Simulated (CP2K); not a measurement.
**GFN2-xTB run of CH6GeOSn (SMILES [SnH3][CH]1[O][GeH2]1)**

Aim: the energy difference between two shapes of CH6GeOSn at GFN2-xTB, from 2 runs. 

Program for the calculation: CP2K 2026.2.

4 further runs of the same task are left out: 3 that didn't finish, 1 set aside as unsound or not needed.

## (1) Starting point

CH6GeOSn has 10 atoms, charge 0, and is taken as a singlet. SMILES: `[SnH3][CH]1[O][GeH2]1`. The shape comes from a force field and isn't a relaxed structure.

Bond lengths: Sn1–C2 2.088 Å, C2–O3 1.360 Å, C2–Ge4 1.934 Å, O3–Ge4 1.886 Å, Sn1–H5 1.813 Å, Sn1–H6 1.766 Å, Sn1–H7 1.723 Å, C2–H8 1.154 Å, Ge4–H9 1.611 Å, Ge4–H10 1.481 Å. Some angles: Sn1–C2–O3 110.5°, Sn1–C2–Ge4 113.8°, O3–C2–Ge4 67.3°, C2–O3–Ge4 71.1°, C2–Ge4–O3 41.7°, Sn1–C2–H8 124.6°, O3–C2–H8 113.0°, Ge4–C2–H8 113.5°, C2–Sn1–H5 109.1°, C2–Sn1–H6 111.4°.

## (2) A single-point energy at GFN2-xTB

Contents of mol.inp:

```
&GLOBAL
  PROJECT_NAME mol
  RUN_TYPE ENERGY
  PRINT_LEVEL MEDIUM
&END GLOBAL

&FORCE_EVAL
  METHOD Quickstep
  &DFT
    &QS
      METHOD XTB
      EPS_DEFAULT 1.0E-10
      &XTB
        GFN_TYPE TBLITE
        &TBLITE
          METHOD GFN2
        &END TBLITE
        CHECK_ATOMIC_CHARGES F
      &END XTB
    &END QS
    &POISSON
      PERIODIC NONE
      POISSON_SOLVER ANALYTIC
    &END POISSON
    &SCF
      SCF_GUESS ATOMIC
      EPS_SCF 1.0E-06
      MAX_SCF 150
      ADDED_MOS 8
      &DIAGONALIZATION
        ALGORITHM STANDARD
      &END DIAGONALIZATION
      &MIXING
        METHOD DIRECT_P_MIXING
        ALPHA 0.4
      &END MIXING
      &SMEAR ON
        METHOD FERMI_DIRAC
        ELECTRONIC_TEMPERATURE [K] 300
      &END SMEAR
    &END SCF
    &PRINT
      &MOMENTS
        PERIODIC F
        REFERENCE COM
        MAX_MOMENT 1
      &END MOMENTS
      &MO ON
        ENERGIES T
        OCCUPATION_NUMBERS T
        NDIGITS 6
        &EACH
          QS_SCF 0
        &END EACH
        ADD_LAST NUMERIC
      &END MO
      &HIRSHFELD OFF
      &END HIRSHFELD
    &END PRINT
  &END DFT
  &SUBSYS
    &CELL
      ABC 21 20.3 19.1
      PERIODIC NONE
    &END CELL
    &COORD
      UNIT bohr
      Sn    -2.4245186     1.6816673     0.3601818
      C      1.2413611     0.7880158    -0.7963306
      O      1.1990312    -1.0722306    -2.5687047
      Ge     2.4558881    -2.4126133     0.4850927
      H     -3.8380338     3.7992944    -1.9313001
      H     -2.4205502     3.2805646     3.2900132
      H     -4.2868437    -0.9834135     0.5500993
      H      2.8257075     2.2493410    -1.1298672
      H      0.2609712    -4.2698362     1.4847578
      H      5.1438345    -3.1577324     0.2617271
    &END COORD
    &TOPOLOGY
      &CENTER_COORDINATES
      &END CENTER_COORDINATES
    &END TOPOLOGY
  &END SUBSYS
&END FORCE_EVAL
```

Command:

```
OMP_NUM_THREADS=1 cp2k.psmp mol.inp > mol.out
```

The program printed:

```text
CP2K| version string:                                       CP2K version 2026.2
[...]
 GLOBAL| Method name                                                        CP2K
[...]
 GLOBAL| Run type                                                         ENERGY
[...]
                             - Atoms:                                         10
[...]
                             - Spherical basis functions:                     32
[...]
 Number of electrons:                                                         24
[...]
  *** SCF run converged in    19 steps ***
[...]
  Fermi energy:                                                -0.27584666971774
[...]
 TB_DIPOLE| Moment [Debye]          0.20095046      -0.33461227       2.88728389
 TB_DIPOLE| Derivative [a.u.]       0.00000000       0.00000000       0.00000000
[...]
 ENERGY| Total FORCE_EVAL ( QS ) energy [hartree]            -13.192975885760251
[...]
```

Wall time 0.42 s (1 thread of Arm Neoverse N1, shared host); peak memory 0.14 GiB.

## (3) The distorted shape

Contents of molecule.inp:

```
&FORCE_EVAL
  METHOD QUICKSTEP
  &DFT
    # Quickstep
    &QS
      METHOD XTB
      EPS_DEFAULT 1.0E-10
      &XTB
        GFN_TYPE TBLITE
        &TBLITE
          METHOD GFN2
        &END
        CHECK_ATOMIC_CHARGES F
      &END
    &END
    &POISSON
      PERIODIC NONE
      POISSON_SOLVER ANALYTIC
    &END
    &SCF
      SCF_GUESS ATOMIC
      EPS_SCF 1.0E-06
      MAX_SCF 150
      ADDED_MOS 8
      &DIAGONALIZATION
        ALGORITHM STANDARD
      &END
      &MIXING
        METHOD DIRECT_P_MIXING
        ALPHA 0.4
      &END
      &SMEAR ON
        METHOD FERMI_DIRAC
        ELECTRONIC_TEMPERATURE [K] 300
      &END
    &END
    # extra output
    &PRINT
      &MOMENTS
        PERIODIC F
        REFERENCE COM
        MAX_MOMENT 1
      &END
      &MO ON
        ENERGIES T
        OCCUPATION_NUMBERS T
        NDIGITS 6
        &EACH
          QS_SCF 0
        &END
        ADD_LAST NUMERIC
      &END
      &HIRSHFELD OFF
      &END
    &END
  &END
  # structure
  &SUBSYS
    &CELL
      ABC 21.2 20.4 19
      PERIODIC NONE
    &END
    &COORD
      UNIT bohr
      Sn    -2.2372978     1.5225467     0.3924545
      C      1.0642163     0.7253487    -0.9116851
      O      1.3335552    -0.9799080    -2.4477698
      Ge     2.4420780    -2.3660713     0.3310630
      H     -3.9399807     3.9786502    -1.9182553
      H     -2.0387726     3.2494918     3.1919269
      H     -4.5257826    -0.7974569     0.4707553
      H      2.6670272     2.0013466    -1.3619766
      H      0.6912883    -4.2883347     1.2217212
      H      5.3158922    -3.2363563     0.3259513
    &END
    &TOPOLOGY
      &CENTER_COORDINATES
      &END
    &END
  &END
&END

&GLOBAL
  PROJECT molecule
  RUN_TYPE ENERGY
  PRINT_LEVEL MEDIUM
&END
```

Command:

```
OMP_NUM_THREADS=1 cp2k.psmp -i molecule.inp > molecule.out 2>&1
```

The program printed:

```text
CP2K| version string:                                       CP2K version 2026.2
[...]
 GLOBAL| Method name                                                        CP2K
[...]
 GLOBAL| Run type                                                         ENERGY
[...]
                             - Atoms:                                         10
[...]
                             - Spherical basis functions:                     32
[...]
 Number of electrons:                                                         24
[...]
  *** SCF run converged in    16 steps ***
[...]
  Fermi energy:                                                -0.27658106144953
[...]
 TB_DIPOLE| Moment [Debye]          0.68931150      -1.13684768       2.63418448
 TB_DIPOLE| Derivative [a.u.]       0.00000000       0.00000000       0.00000000
[...]
 ENERGY| Total FORCE_EVAL ( QS ) energy [hartree]            -13.131619913781515
[...]
```

Wall time 0.42 s (1 thread of Arm Neoverse N1, shared host); peak memory 0.14 GiB.

## (4) Results

At GFN2-xTB:

```
                                                  quantity         value
                                 first shape: total energy  -13.19298 Eh
    first shape: dipole moment (from atomic charges alone)        2.91 D
                                  first shape: HOMO energy     -10.47 eV
                                  first shape: LUMO energy      -6.61 eV
                                first shape: HOMO–LUMO gap       3.86 eV
                             distorted shape: total energy  -13.13162 Eh
distorted shape: dipole moment (from atomic charges alone)        2.95 D
                              distorted shape: HOMO energy     -10.38 eV
                              distorted shape: LUMO energy      -6.63 eV
                            distorted shape: HOMO–LUMO gap       3.75 eV
                    energy change with the atoms displaced      1.670 eV
```

In words: With the atoms displaced the energy rises by 1.67 eV (39 kcal/mol). The first shape isn't relaxed at this level, so the change isn't measured from a minimum. The dipole (first shape) comes from point charges on the atoms alone, without atomic dipoles, so it is partial. The dipole (distorted shape) comes from point charges on the atoms alone, without atomic dipoles, so it is partial.
